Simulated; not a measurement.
# SiCl5: the cost of one run

Computed with an electronic-structure code (DFT PBE, scalar-relativistic, plane waves, PAW, unless a step's input says otherwise).

1 further run of the same task is left out (it didn't finish).

**1. The starting structure**

It takes space group F-43m (No. 216, cubic). Conventional cell: a = 8.428 Å, b = 8.428 Å, c = 8.428 Å, α = 90.00°, β = 90.00°, γ = 90.00°. Around Si (site symmetry -43m) lie 16 Cl at 3.50 to 3.65 Å. Cl (site symmetry 3m) has 6 Cl at 2.95 to 3.00 Å in its first shell of neighbours. Around Cl (site symmetry -43m) lie 12 Cl at 3.49 Å and 4 Si at 3.65 Å.

Structure file:

```cif
data_structure
_symmetry_space_group_name_H-M 'F-43m'
_symmetry_Int_Tables_number 216
_cell_length_a 8.4282
_cell_length_b 8.4282
_cell_length_c 8.4282
_cell_angle_alpha 90.000
_cell_angle_beta 90.000
_cell_angle_gamma 90.000
_cell_volume 598.69
loop_
_atom_site_label
_atom_site_type_symbol
_atom_site_symmetry_multiplicity
_atom_site_Wyckoff_symbol
_atom_site_fract_x
_atom_site_fract_y
_atom_site_fract_z
_atom_site_occupancy
Si1 Si 4 a 0.00000 0.00000 0.00000 1
Cl1 Cl 16 e 0.12395 0.37605 0.87605 1
Cl2 Cl 4 c 0.25000 0.25000 0.25000 1
```

Recipe of the guess: species swapped into a database cell of HoCu5 (F-43m, No. 216), with Si on the Ho sites and Cl on the Cu sites. The dimensions are guesses.

**2. A first look at the guess**

input.yaml

```yaml
crystal:
  lattice:
    - [0.0, 4.2141013, 4.2141013]
    - [4.2141013, 0.0, 4.2141013]
    - [4.2141013, 4.2141013, 0.0]
  atoms:
    - { symbol: Si, position: [0.0, 0.0, 0.0] }
    - { symbol: Cl, position: [0.37604715, 0.87185854, 0.37604715] }
    - { symbol: Cl, position: [0.37604715, 0.37604715, 0.37604715] }
    - { symbol: Cl, position: [0.75, 0.75, 0.75] }
    - { symbol: Cl, position: [0.87185854, 0.37604715, 0.37604715] }
    - { symbol: Cl, position: [0.37604715, 0.37604715, 0.87185854] }
basis:
  ecutwfc: 420
kpoints:
  mp_grid: { grid: [4, 4, 4] }
hamiltonian:
  xc: pbe
scf:
  occupations: { method: gaussian, width: 0.1 }
  lower_state_search: "off"
output:
  forces: true
  stress: true
  eigenvalues: true
```

Command:

```
> dft run input.yaml --threads 1 --pin off --max-ram 2560MiB --backend cpu --events-out ev --progress --plain --runs-dir out
```

**Question.** How long does this run take on 1 thread of Intel Xeon at 2.50GHz (Skylake/Cascade Lake), shared host, and how much memory does it need?

About 4.8 s, with a peak of 0.34 GiB.
